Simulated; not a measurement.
**HfTa3N2: one candidate of a structure search**

The task: take a trial cell of HfTa3N2 to zero force and stress.

Method: DFT PBE, scalar-relativistic, plane waves, PAW.

## Step 1: The system as given

Symmetry: P6/mmm, No. 191, hexagonal system. The conventional cell has a = 3.850 Å, b = 3.850 Å, c = 8.122 Å, α = 90.00°, β = 90.00°, γ = 120.00°. Hf (site symmetry 6/mmm) is surrounded by 2 Ta at 2.22 Å and 6 N at 2.22 Å. Ta (site symmetry 6mm) has 1 Ta at 1.84 Å as nearest neighbours. Around Ta (site symmetry 6/mmm) lie 2 Ta at 1.84 Å. Around N (site symmetry -6m2) lie 3 Hf at 2.22 Å and 3 N at 2.22 Å.

Structure file:

```cif
data_structure
_symmetry_space_group_name_H-M 'P 1'
_symmetry_Int_Tables_number 1
_cell_length_a 3.8495
_cell_length_b 3.8495
_cell_length_c 8.1225
_cell_angle_alpha 90.000
_cell_angle_beta 90.000
_cell_angle_gamma 120.000
_cell_volume 104.24
loop_
_atom_site_label
_atom_site_type_symbol
_atom_site_fract_x
_atom_site_fract_y
_atom_site_fract_z
_atom_site_occupancy
Hf1 Hf 0.00000 0.00000 0.50000 1
Ta1 Ta 0.00000 0.00000 0.77343 1
Ta2 Ta 0.00000 0.00000 0.22657 1
Ta3 Ta 0.00000 0.00000 0.00000 1
N1 N 0.33333 0.66667 0.50000 1
N2 N 0.66667 0.33333 0.50000 1
```

Recipe of the guess: random cell by space group and Wyckoff sites (P6/mmm, No. 191). The dimensions are guesses.

## Step 2: A first look at the guess

File input.yaml:

```yaml
crystal:
  lattice:
    - [3.84953648, 0.0, 0.0]
    - [-1.92476824, 3.33379639, 0.0]
    - [0.0, 0.0, 8.12249145]
  atoms:
    - { symbol: Hf, position: [0.0, 0.0, 0.5] }
    - { symbol: Ta, position: [0.0, 0.0, 0.77343328] }
    - { symbol: Ta, position: [0.0, 0.0, 0.22656672] }
    - { symbol: Ta, position: [0.0, 0.0, 0.0] }
    - { symbol: "N", position: [0.33333333, 0.66666667, 0.5] }
    - { symbol: "N", position: [0.66666667, 0.33333333, 0.5] }
basis:
  ecutwfc: 420
kpoints:
  mp_grid: { grid: [6, 6, 2] }
hamiltonian:
  xc: pbe
scf:
  occupations: { method: gaussian, width: 0.1 }
  lower_state_search: "off"
output:
  forces: true
  stress: true
  eigenvalues: true
```

On the command line:

```console
dft run input.yaml --threads 1 --pin off --max-ram 2560MiB --backend cpu --events-out ev --progress --plain --runs-dir out
```

Standard output, shortened:

```text
[...]
SCF converged after 10 iterations
Free energy (F): -46258.237947 eV
[...]
E sigma→0 (E₀):  -46258.206249 eV
Entropy (-TS):   -0.063397 eV (-10.566 meV/atom)
Fermi energy:    14.574942 eV
[...]
--- Forces (eV/Å), atoms counted from 1 ---
  atom   1  Hf     0.00000000    -0.00000000     0.00000000
  atom   2  Ta     0.00000000    -0.00000000   -20.58926896
  atom   3  Ta     0.00000000     0.00000000    20.58926896
  atom   4  Ta     0.00000000    -0.00000000     0.00000000
  atom   5  N     -0.00000000     0.00000000     0.00000000
  atom   6  N     -0.00000000    -0.00000000    -0.00000000
[...]
--- Stress (GPa, compression-positive) ---
       -7.758741      -0.000000       0.000000
        0.000000      -7.758741       0.000000
        0.000000       0.000000     226.683810
  P = ⅓ Tr σ = 70.3888 GPa (703.888 kbar)
--- Band table (eV; the first three rows and the last of 14) ---
[...]
```

Wall time 5.2 s (1 thread of AMD EPYC (Zen 3), shared host); peak memory 0.42 GiB.

The probe gives pressure 70.4 GPa, largest force 20.59 eV/Å, gap on this mesh none (metal). A guess like this is first relaxed loosely on the coarse mesh.

## Step 3: Spin check on a coarse mesh

Changes to input.yaml since step 2:

```diff
@@ -7,5 +7,5 @@
     - { symbol: Hf, position: [0.0, 0.0, 0.5] }
-    - { symbol: Ta, position: [0.0, 0.0, 0.77343328] }
-    - { symbol: Ta, position: [0.0, 0.0, 0.22656672] }
-    - { symbol: Ta, position: [0.0, 0.0, 0.0] }
+    - { symbol: Ta, position: [0.0, 0.0, 0.77343328], spin: 1.0 }
+    - { symbol: Ta, position: [0.0, 0.0, 0.22656672], spin: 1.0 }
+    - { symbol: Ta, position: [0.0, 0.0, 0.0], spin: 1.0 }
     - { symbol: "N", position: [0.33333333, 0.66666667, 0.5] }
@@ -25 +25,4 @@
   eigenvalues: true
+  populations: true
+magnetization:
+  spin_polarized: true
```

On the command line:

```console
dft run input.yaml --threads 1 --pin off --max-ram 2560MiB --backend cpu --events-out ev --progress --plain --runs-dir out
```

Standard output, shortened:

```text
[...]
SCF converged after 22 iterations
Magnetization: 1.1595 μB (38.0798 up, 36.9202 down)
Absolute magnetization: 1.1629 μB (∫|ρ↑−ρ↓|, with the PAW one-centre terms)
Spin contamination: 0.0102 ħ² per cell (⟨S²⟩ above its minimum at these occupations)
[...]
        0.000000       0.000000     224.561957
  P = ⅓ Tr σ = 69.7143 GPa (697.143 kbar)
--- Band table (eV; the first three rows and the last of 28) ---
[...]
--- Löwdin populations: 6 sites ---
  site symbol       q [e]    m [muB]
     0     Hf     25.6077     0.1937
     1     Ta     12.6469     0.2584
     2     Ta     12.6469     0.2584
     3     Ta     12.8594     0.0364
     4      N      5.4384     0.1995
     5      N      5.4384     0.1995
  spilling = 0.004831 (of n_electrons = 75.000000)
```

Wall time 23 s (1 thread of AMD EPYC (Zen 3), shared host); peak memory 0.47 GiB.

Per atom:

| atom | moment in the atom's sphere (μB) | Löwdin electrons |
| --- | --- | --- |
| Hf1 | 0.11 | 25.61 |
| Ta2 | 0.09 | 12.65 |
| Ta3 | 0.09 | 12.65 |
| Ta4 | 0.02 | 12.86 |
| N5 | 0.17 | 5.44 |
| N6 | 0.17 | 5.44 |

The Löwdin counts miss 0.36 of the 75 electrons, which the atomic orbitals do not span, so they are no charges.

The same cell is solved with trial moments on Ta. The largest site moment that stays is 0.17 μB and the cell's total 1.16 μB. The workflow keeps spin only above 0.25 μB on a site, so the next run goes without spin, although a moment survived, so a magnetic state may lie a little lower.

(Continued in part 2 of 4.)
